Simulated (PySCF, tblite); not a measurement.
**C6H9NSeSi: geometry, infrared bands and NMR shifts**

Aim: predict the infrared bands and NMR shifts of C6H9NSeSi (`C=C[Si@@]1(C#N)[Se]C[C@H]1C`).

Programs: tblite 0.8.0 and PySCF 2.14.0, with density-fitted response routines of our own. Each step states its level of theory. These are calculated values for one molecule in the gas phase, unless marked as measured. Atoms count from 0, in the outputs and in this text.

**1. The starting structure**

18 atoms, charge 0, multiplicity 1; geometry from: force field or distance geometry start.

Bonds of the start (Å): C0–C1 1.35, C1–Si2 1.83, Si2–C3 1.82, C3–N4 1.15, Si2–Se5 2.26, Se5–C6 1.97, C6–C7 1.55, C7–C8 1.53, C7–Si2 1.86, C0–H9 1.08, C0–H10 1.09, C1–H11 1.09, C6–H12 1.12, C6–H13 1.11, C7–H14 1.12, C8–H15 1.10, C8–H16 1.11, C8–H17 1.10.

**2. Relaxing the molecule with GFN2-xTB**

The job: settings as JSON, then the geometry in Å.

```
{"job": {"kind": "relax", "xc": "GFN2-xTB", "basis": "xTB"}, "charge": 0, "multiplicity": 1}
C      2.397100    -0.656500     0.999300
C      1.744600    -0.843500    -0.163200
Si     0.572100     0.404000    -0.808600
C      1.281500     2.058000    -1.103800
N      1.739200     3.095800    -1.268100
Se    -0.616500    -0.341000    -2.580200
C     -1.949100    -0.050300    -1.164600
C     -1.093000     0.467300     0.022600
C     -1.172200    -0.444800     1.249600
H      3.076400    -1.404300     1.373900
H      2.225300     0.245900     1.582500
H      1.919700    -1.758600    -0.720500
H     -2.474900    -1.007400    -0.923100
H     -2.681100     0.712700    -1.486800
H     -1.371300     1.517700     0.280800
H     -0.908600    -1.487700     1.005700
H     -2.209400    -0.426200     1.658000
H     -0.488700    -0.074700     2.035000
```

Launch:

```console
$ OMP_NUM_THREADS=1 python probes_run.py task.json out
```

The driver reads the jobs from task.json and runs them one after another.

Standard output:

```text
step      E/eV     max force
  0    -684.59307    2.143
  1    -684.68230    2.314
  2    -684.70841    2.984
  3    -684.75293    1.111
  4    -684.77476    0.438
  5    -684.78840    0.302
  6    -684.80478    0.329
  7    -684.80874    0.150
  8    -684.81161    0.101
  9    -684.81366    0.145
 10    -684.81594    0.134
 11    -684.81793    0.103
 12    -684.81945    0.075
 13    -684.82046    0.082
 14    -684.82130    0.069
 15    -684.82211    0.071
 16    -684.82279    0.062
 17    -684.82326    0.057
 18    -684.82367    0.063
 19    -684.82416    0.061
 20    -684.82476    0.068
 21    -684.82529    0.066
 22    -684.82562    0.050
 23    -684.82586    0.049
 24    -684.82617    0.051
 25    -684.82668    0.078
 26    -684.82742    0.100
 27    -684.82831    0.093
 28    -684.82922    0.089
 29    -684.83009    0.079
 30    -684.83091    0.095
 31    -684.83161    0.092
 32    -684.83211    0.056
 33    -684.83250    0.044
 34    -684.83292    0.072
 35    -684.83339    0.088
 36    -684.83380    0.065
 37    -684.83408    0.042
 38    -684.83428    0.034
 39    -684.83446    0.051
 40    -684.83464    0.049
 41    -684.83481    0.032
 42    -684.83496    0.033
 43    -684.83510    0.037
 44    -684.83521    0.032
 45    -684.83528    0.021
 46    -684.83533    0.021
 47    -684.83539    0.034
 48    -684.83547    0.038
 49    -684.83553    0.025
 50    -684.83558    0.023
 51    -684.83564    0.024
 52    -684.83572    0.044
 53    -684.83584    0.057
 54    -684.83598    0.047
 55    -684.83610    0.025
 56    -684.83619    0.023
 57    -684.83629    0.039
 58    -684.83644    0.053
 59    -684.83664    0.054
 60    -684.83691    0.047
 61    -684.83727    0.057
 62    -684.83779    0.085
 63    -684.83850    0.103
 64    -684.83926    0.088
 65    -684.83980    0.051
 66    -684.84019    0.043
 67    -684.84051    0.071
 68    -684.84082    0.070
 69    -684.84112    0.054
 70    -684.84143    0.036
 71    -684.84163    0.046
 72    -684.84201    0.058
 73    -684.84235    0.050
 74    -684.84267    0.045
 75    -684.84300    0.118
 76    -684.84342    0.088
 77    -684.84405    0.058
 78    -684.84544    0.097
 79    -684.84630    0.106
 80    -684.84646    0.247
 81    -684.84898    0.091
 82    -684.85012    0.077
 83    -684.84960    0.234
 84    -684.85192    0.075
 85    -684.85261    0.071
 86    -684.85378    0.206
 87    -684.85573    0.072
 88    -684.85649    0.074
 89    -684.85858    0.109
 90    -684.85961    0.080
 91    -684.86097    0.084
 92    -684.86188    0.070
 93    -684.86305    0.078
 94    -684.86416    0.087
 95    -684.86564    0.131
 96    -684.86729    0.120
 97    -684.86879    0.106
 98    -684.86967    0.115
 99    -684.87022    0.073
100    -684.87063    0.106
101    -684.87092    0.083
102    -684.87127    0.035
103    -684.87143    0.033
104    -684.87188    0.063
105    -684.87240    0.077
106    -684.87321    0.108
107    -684.87402    0.097
108    -684.87466    0.068
109    -684.87506    0.043
110    -684.87539    0.084
111    -684.87571    0.070
112    -684.87599    0.052
113    -684.87616    0.047
114    -684.87629    0.062
115    -684.87641    0.041
116    -684.87656    0.030
117    -684.87671    0.042
118    -684.87684    0.043
119    -684.87696    0.045
120    -684.87709    0.032
121    -684.87720    0.039
122    -684.87729    0.039
123    -684.87736    0.024
124    -684.87742    0.022
125    -684.87746    0.016
126    -684.87749    0.016
127    -684.87752    0.013
128    -684.87755    0.011
129    -684.87757    0.020
130    -684.87760    0.021
131    -684.87762    0.022
132    -684.87767    0.019
133    -684.87773    0.016
134    -684.87780    0.019
135    -684.87789    0.020
136    -684.87797    0.020
137    -684.87804    0.028
138    -684.87808    0.020
139    -684.87813    0.017
140    -684.87815    0.009
```

Relaxation path: (not every step is listed)

| step | energy from step 0 (eV) | largest force (eV/Å) |
| --- | --- | --- |
| 0 | 0.0000 | 2.1429 |
| 1 | -0.0892 | 2.3140 |
| 2 | -0.1153 | 2.9837 |
| 3 | -0.1599 | 1.1109 |
| 4 | -0.1817 | 0.4377 |
| 5 | -0.1953 | 0.3023 |
| 6 | -0.2117 | 0.3285 |
| 7 | -0.2157 | 0.1500 |
| 8 | -0.2185 | 0.1012 |
| 20 | -0.2317 | 0.0685 |
| 32 | -0.2390 | 0.0565 |
| 44 | -0.2421 | 0.0315 |
| 56 | -0.2431 | 0.0234 |
| 68 | -0.2477 | 0.0702 |
| 80 | -0.2534 | 0.2474 |
| 92 | -0.2688 | 0.0704 |
| 104 | -0.2788 | 0.0630 |
| 116 | -0.2835 | 0.0297 |
| 128 | -0.2845 | 0.0114 |
| 135 | -0.2848 | 0.0202 |
| 136 | -0.2849 | 0.0202 |
| 137 | -0.2850 | 0.0279 |
| 138 | -0.2850 | 0.0200 |
| 139 | -0.2851 | 0.0170 |
| 140 | -0.2851 | 0.0085 |

Distances of close pairs at the start and the end, largest changes first:

| bond | before (Å) | after (Å) | change (Å) |
| --- | --- | --- | --- |
| Si2–C7 | 1.862 | 1.921 | +0.058 |
| C1–Si2 | 1.830 | 1.882 | +0.053 |
| Si2–Se5 | 2.260 | 2.310 | +0.050 |
| Si2–C3 | 1.824 | 1.872 | +0.049 |
| Se5–C6 | 1.966 | 1.994 | +0.028 |
| C6–H12 | 1.118 | 1.091 | -0.028 |
| C8–H16 | 1.115 | 1.089 | -0.025 |
| C7–H14 | 1.117 | 1.094 | -0.023 |

The final coordinates are the input of the step that follows.

**3. Harmonic vibrations with GFN2-xTB**

The job: settings as JSON, then the geometry in Å.

```
{"job": {"kind": "ir", "xc": "GFN2-xTB", "basis": "xTB"}, "charge": 0, "multiplicity": 1}
C      2.952853    -0.619549     0.508943
C      1.736030    -0.901277     0.069852
Si     0.553061     0.387459    -0.624946
C      1.387229     2.062237    -0.556531
N      1.916047     3.076044    -0.506220
Se    -0.490015    -0.115521    -2.623686
C     -1.928668    -0.186299    -1.244780
C     -1.264851     0.432836    -0.007296
C     -1.593113    -0.307488     1.279081
H      3.616558    -1.381094     0.887276
H      3.335637     0.387662     0.510310
H      1.395753    -1.929469     0.078574
H     -2.187490    -1.234184    -1.089285
H     -2.812506     0.342496    -1.598386
H     -1.594001     1.471021     0.092521
H     -1.273781    -1.346365     1.221953
H     -2.666230    -0.291115     1.466468
H     -1.091273     0.158925     2.124495
```

Standard output:

```text
mode    cm-1     km/mol
  1      43.3      0.25
  2      47.9      0.57
  3      67.2      5.03
  4      78.3      6.21
  5      97.9      3.51
  6     115.5      7.47
  7     219.0      0.04
  8     230.4      0.37
  9     280.5      1.98
 10     294.4      0.42
 11     305.6      2.46
 12     332.5     12.55
 13     383.9     31.16
 14     408.9     28.03
 15     502.7     67.05
 16     557.3     54.12
 17     631.5     31.16
 18     684.4     49.12
 19     747.5     83.17
 20     814.6      4.65
 21     920.9     11.49
 22     931.4      5.98
 23     992.9      6.92
 24    1003.6      6.55
 25    1015.9     16.92
 26    1036.0      9.33
 27    1116.5      1.43
 28    1132.4      0.75
 29    1187.7     22.15
 30    1226.0      2.50
 31    1254.7      1.18
 32    1293.7      0.62
 33    1410.0      5.53
 34    1415.7      2.38
 35    1452.2      1.72
 36    1498.5      3.88
 37    1504.6      3.43
 38    1655.5     12.11
 39    2345.8     50.12
 40    2938.0     17.23
 41    2971.2     18.54
 42    2990.4     19.60
 43    3011.4     34.92
 44    3024.9     29.46
 45    3031.4     15.57
 46    3033.6     16.49
 47    3086.5     18.33
 48    3116.7     22.79
```

The strongest bands and the atoms that carry them (share of the mass-weighted mode):

| cm⁻¹ | km/mol | atoms |
| --- | --- | --- |
| 384 | 31.2 | Si2 19 %, C7 15 % |
| 503 | 67.0 | C1 31 %, H9 27 %, H10 17 % |
| 557 | 54.1 | C6 25 %, Si2 16 %, C7 14 % |
| 632 | 31.2 | C6 50 %, Si2 12 % |
| 684 | 49.1 | Si2 50 %, N4 12 %, C7 11 % |
| 748 | 83.2 | Si2 42 %, C1 24 % |
| 2346 | 50.1 | C3 57 %, N4 42 % |
| 3011 | 34.9 | H16 85 % |

**4. Nuclear shieldings: PBE0/pcSseg-1**

Settings changed since step 3:

```diff
@@ -1,2 +1,2 @@
-{"job": {"kind": "ir", "xc": "GFN2-xTB", "basis": "xTB"}, "charge": 0, "multiplicity": 1}
+{"job": {"kind": "nmr", "xc": "PBE0", "basis": "pcSseg-1"}, "charge": 0, "multiplicity": 1}
 C      2.952853    -0.619549     0.508943
```

Level: GIAO PBE0/pcSseg-1 NMR shielding, non-relativistic, gas phase.

Standard output:

```text
coarse grid: 72192 points
cycle   1  E = -2978.7206106753  dE = -1.773e-02  |g| = 8.126e-01  |ddm| = 4.222e+00
cycle   2  E = -2978.6204576703  dE =  1.002e-01  |g| = 9.110e-01  |ddm| = 1.032e+00
cycle   3  E = -2978.7495862835  dE = -1.291e-01  |g| = 4.680e-01  |ddm| = 8.269e-01
cycle   4  E = -2978.7953170458  dE = -4.573e-02  |g| = 8.339e-02  |ddm| = 2.780e-01
cycle   5  E = -2978.7967288049  dE = -1.412e-03  |g| = 2.152e-02  |ddm| = 8.356e-02
cycle   6  E = -2978.7968491122  dE = -1.203e-04  |g| = 7.390e-03  |ddm| = 3.128e-02
cycle   7  E = -2978.7968636322  dE = -1.452e-05  |g| = 1.876e-03  |ddm| = 9.068e-03
cycle   8  E = -2978.7968643620  dE = -7.298e-07  |g| = 4.936e-04  |ddm| = 1.857e-03
final grid: 151592 points
cycle   9  E = -2978.7968479391  dE =  3.778e-08  |g| = 8.011e-04  |ddm| = 3.021e-03
cycle  10  E = -2978.7968475629  dE =  3.762e-07  |g| = 1.456e-03  |ddm| = 1.588e-03
cycle  11  E = -2978.7968480952  dE = -5.323e-07  |g| = 1.767e-04  |ddm| = 1.067e-03
cycle  12  E = -2978.7968481019  dE = -6.722e-09  |g| = 3.865e-05  |ddm| = 1.284e-04
cycle  13  E = -2978.7968481023  dE = -3.320e-10  |g| = 4.983e-06  |ddm| = 3.003e-05
converged SCF energy = -2978.7968481023

GIAO shielding tensors (ppm)
atom      isotropic    diamagn.    paramagn.     s11        s22        s33       span
  0 C       37.848     251.948    -214.099    -87.958     32.943    168.561    256.519
  1 C       47.501     262.157    -214.657    -66.054     43.286    165.269    231.323
  2 Si     361.520     878.879    -517.359    310.960    345.183    428.418    117.458
  3 C       63.036     263.702    -200.666    -51.462    -49.584    290.154    341.616
  4 N      -97.126     337.937    -435.063   -286.186   -283.032    277.840    564.026
  5 Se    1770.524    3003.050   -1232.526   1287.937   1695.942   2327.694   1039.756
  6 C      152.916     248.680     -95.764    130.022    146.906    181.821     51.799
  7 C      149.248     253.596    -104.348    111.010    165.847    170.887     59.878
  8 C      166.178     246.038     -79.860    149.345    163.329    185.859     36.514
  9 H       24.952      27.490      -2.539     21.881     24.192     28.782      6.901
 10 H       24.992      30.235      -5.244     21.565     23.686     29.725      8.160
 11 H       25.128      31.894      -6.766     22.646     24.420     28.317      5.671
 12 H       28.712      30.946      -2.234     23.967     27.514     34.654     10.687
 13 H       28.431      29.820      -1.389     23.468     26.306     35.520     12.053
 14 H       28.616      32.275      -3.660     25.828     28.207     31.812      5.984
 15 H       30.453      31.033      -0.580     26.306     30.110     34.942      8.636
 16 H       30.569      29.046       1.523     25.989     27.756     37.961     11.972
 17 H       30.648      30.356       0.293     26.002     28.156     37.787     11.784
```

Run time: 1.7 min. Hardware: 1 thread of Arm Neoverse N1, shared host; peak memory 1 GiB.

The references, computed at this level on geometries of the same kind, shield at (ppm): 1H TMS 31.72, 13C TMS 186.9, 29Si TMS 349.2, 15N NH3 267.7, 77Se Me2Se 1758. Their shielding less the atom's gives the shift. The references are single molecules in the gas phase, so shifts against H2O, NH3, PH3, H3PO4 or CFCl3 are not on the usual liquid scales and can be off by tens of ppm. Atoms listed in one row are averaged.

| atoms | environment | σ (ppm) | δ (ppm) |
| --- | --- | --- | --- |
| C0 | terminal =CH2 carbon | 37.8 | 149.1 |
| C1 | alkene CH | 47.5 | 139.4 |
| C3 | nitrile carbon | 63.0 | 123.9 |
| C7 | sp3 CH bonded to Si | 149.2 | 37.7 |
| C6 | sp3 CH2 bonded to Se | 152.9 | 34.0 |
| C8 | methyl carbon | 166.2 | 20.7 |
| H9 | hydrogen on a terminal =CH2 carbon | 24.95 | 6.77 |
| H10 | hydrogen on a terminal =CH2 carbon | 24.99 | 6.73 |
| H11 | hydrogen on an alkene CH | 25.13 | 6.59 |
| H13 | hydrogen on an sp3 CH2 bonded to Se | 28.43 | 3.29 |
| H14 | hydrogen on an sp3 CH bonded to Si | 28.62 | 3.10 |
| H12 | hydrogen on an sp3 CH2 bonded to Se | 28.71 | 3.01 |
| H15, H16, H17 | hydrogen on a methyl carbon | 30.56 | 1.16 |
| Si2 | silicon bonded to 3 C, Se, in a 4-membered ring | 361.5 | -12.4 |
| N4 | nitrile nitrogen | -97.1 | 364.9 |
| Se5 | selenium bonded to C, Si, in a 4-membered ring | 1771 | -12 |

The run also stored atomic charges by several schemes (e):

| atoms | Mulliken | IAO | Hirshfeld | ESP fit |
| --- | --- | --- | --- | --- |
| C0 | -0.12 | -0.25 | -0.06 | -0.34 |
| C1 | -0.52 | -0.43 | -0.14 | -0.14 |
| Si2 | 1.24 | 0.90 | 0.37 | 0.28 |
| C3 | -0.21 | -0.16 | -0.03 | 0.24 |
| N4 | -0.21 | -0.19 | -0.19 | -0.41 |
| Se5 | -0.42 | -0.12 | -0.06 | -0.15 |
| C6 | -0.17 | -0.34 | -0.08 | -0.48 |
| C7 | -0.64 | -0.36 | -0.10 | 0.01 |
| C8 | -0.21 | -0.41 | -0.12 | -0.45 |

Mayer bond orders: C0–C1 1.97, C1–Si2 0.91, Si2–C3 0.81, C3–N4 2.90, Si2–Se5 0.91, Se5–C6 1.01, C6–C7 0.98, C7–C8 1.03, C7–Si2 0.84.

Ring of atoms Si2, Se5, C6, C7: NICS(0) -2.9, NICS(1) -1.0, NICS(1)zz 7.6 ppm (means of both faces).

The fields below are evaluated on a grid from the run's orbitals.

Frontier orbitals at PBE0/pcSseg-1, with the share of their density that lies nearest to each atom:

| orbital | energy (eV) | lies on |
| --- | --- | --- |
| HOMO | -6.81 | Se5 81 % |
| LUMO | -1.56 | Si2 20 %; C0 18 %; Se5 12 % |

ELF in a plane through or near 4 of the atoms.

Ten even steps from '0' (0.00) to '9' (1.00):
```
0000000000000000000000000000
0000000000000000000000000000
0000000000000000000000000000
0000000000000000000000000000
0000000000000000110000000000
0000487100110018982000000000
0005999812663019983000000000
0006999845774003530000000000
0001587354365100000100000000
0000146465697344455310000000
0000168744861256696443100000
0000145301308824476899700000
0000000001441031023999800000
0000000014664321000488200000
0000000024542012100000000000
0000000012320001100000000000
0000000001100000000000000000
0000000000000000000000000000
0000000000000000000000000000
0000000000000000000000000000
```
The map spans 12.5 Å across and 10.9 Å up, centred on the molecule. Atoms in the plane (x, y in Å): C0 (-3.0, 0.7), C1 (-1.7, 0.7), Si2 (-0.5, -0.7), H9 (-3.7, 1.5).

log10 of the density (e/Å³) in the same plane.

Values, 10 rows by 14 columns:
```
-4.0 -4.0 -4.0 -4.0 -4.0 -4.0 -4.0 -4.0 -4.0 -4.0 -4.0 -4.0 -4.0 -4.0
-4.0 -4.0 -4.0 -4.0 -4.0 -4.0 -4.0 -4.0 -4.0 -4.0 -4.0 -4.0 -4.0 -4.0
-4.0 -4.0 -3.1 -2.7 -2.9 -2.8 -3.0 -2.8 -2.3 -2.7 -3.6 -4.0 -4.0 -4.0
-4.0 -3.0 -1.2 -0.5 -1.1 -0.9 -1.3 -1.6 -0.9 -1.4 -2.5 -3.5 -4.0 -4.0
-4.0 -2.9 -1.1  0.1  0.4  0.9 -0.5 -1.3 -1.0 -1.0 -1.6 -2.6 -4.0 -4.0
-4.0 -3.3 -1.6 -0.5 -0.5 -0.2  0.3 -0.3 -0.1  0.1 -0.8 -1.9 -3.3 -4.0
-4.0 -4.0 -2.8 -2.1 -1.7 -0.7 -0.3 -0.6 -0.8 -0.6 -0.5 -1.7 -3.3 -4.0
-4.0 -4.0 -4.0 -2.7 -1.7 -1.0 -1.1 -1.5 -1.6 -2.1 -2.4 -3.1 -4.0 -4.0
-4.0 -4.0 -4.0 -3.4 -2.3 -2.0 -2.3 -2.7 -2.9 -3.5 -4.0 -4.0 -4.0 -4.0
-4.0 -4.0 -4.0 -4.0 -4.0 -3.8 -4.0 -4.0 -4.0 -4.0 -4.0 -4.0 -4.0 -4.0
```
The map spans 12.5 Å across and 10.9 Å up, centred on the molecule. Atoms in the plane (x, y in Å): C0 (-3.0, 0.7), C1 (-1.7, 0.7), Si2 (-0.5, -0.7), H9 (-3.7, 1.5).

On the surface of density 0.002 e/bohr³ the electrostatic potential runs from -1.65 V near N4 to 1.27 V near Si2.

**5. Summary of results**

```
                                                              quantity                                         value
                             strongest single infrared mode (GFN2-xTB)                           748 cm⁻¹, 83 km/mol
                                          zero-point energy (GFN2-xTB)                                 83.5 kcal/mol
                                13C shifts against TMS (PBE0/pcSseg-1)     149.1, 139.4, 123.9, 37.7, 34.0, 20.7 ppm
1H shifts against TMS (PBE0/pcSseg-1, means over atoms taken as alike)  6.77, 6.73, 6.59, 3.29, 3.10, 3.01, 1.16 ppm
                               29Si shifts against TMS (PBE0/pcSseg-1)                                     -12.4 ppm
                                15N shifts against NH3 (PBE0/pcSseg-1)                                     364.9 ppm
                             77Se shifts against Me2Se (PBE0/pcSseg-1)                                       -12 ppm
                                 surface potential, least and greatest                            -1.65 V and 1.27 V
```

**Reading.** Relaxing lowered the energy by 0.285 eV in 140 steps; the close pair that moved most is Si2–C7, from 1.862 to 1.921 Å. No mode is imaginary among the 48: a minimum at this level. The strongest single mode, at 748 cm⁻¹, is spread over many atoms; the largest shares are those of Si2, C1. GFN2-xTB is a fitted tight-binding method: band positions and strengths are rough. Its intensities can rank the bands wrongly. C0 (terminal =CH2 carbon) lies farthest downfield among carbon, at 149.1 ppm; as expected for a trigonal carbon in a double bond. At PBE0/pcSseg-1: Shielding is most anisotropic at Se5 (span 1040 ppm, paramagnetic term -1233 ppm). By nearest atom (PBE0/pcSseg-1), the HOMO sits on Se5 81 % and the LUMO on Si2 20 %; C0 18 %. Spin-orbit coupling is left out, which matters for shieldings and couplings at and beside the heavy atoms.
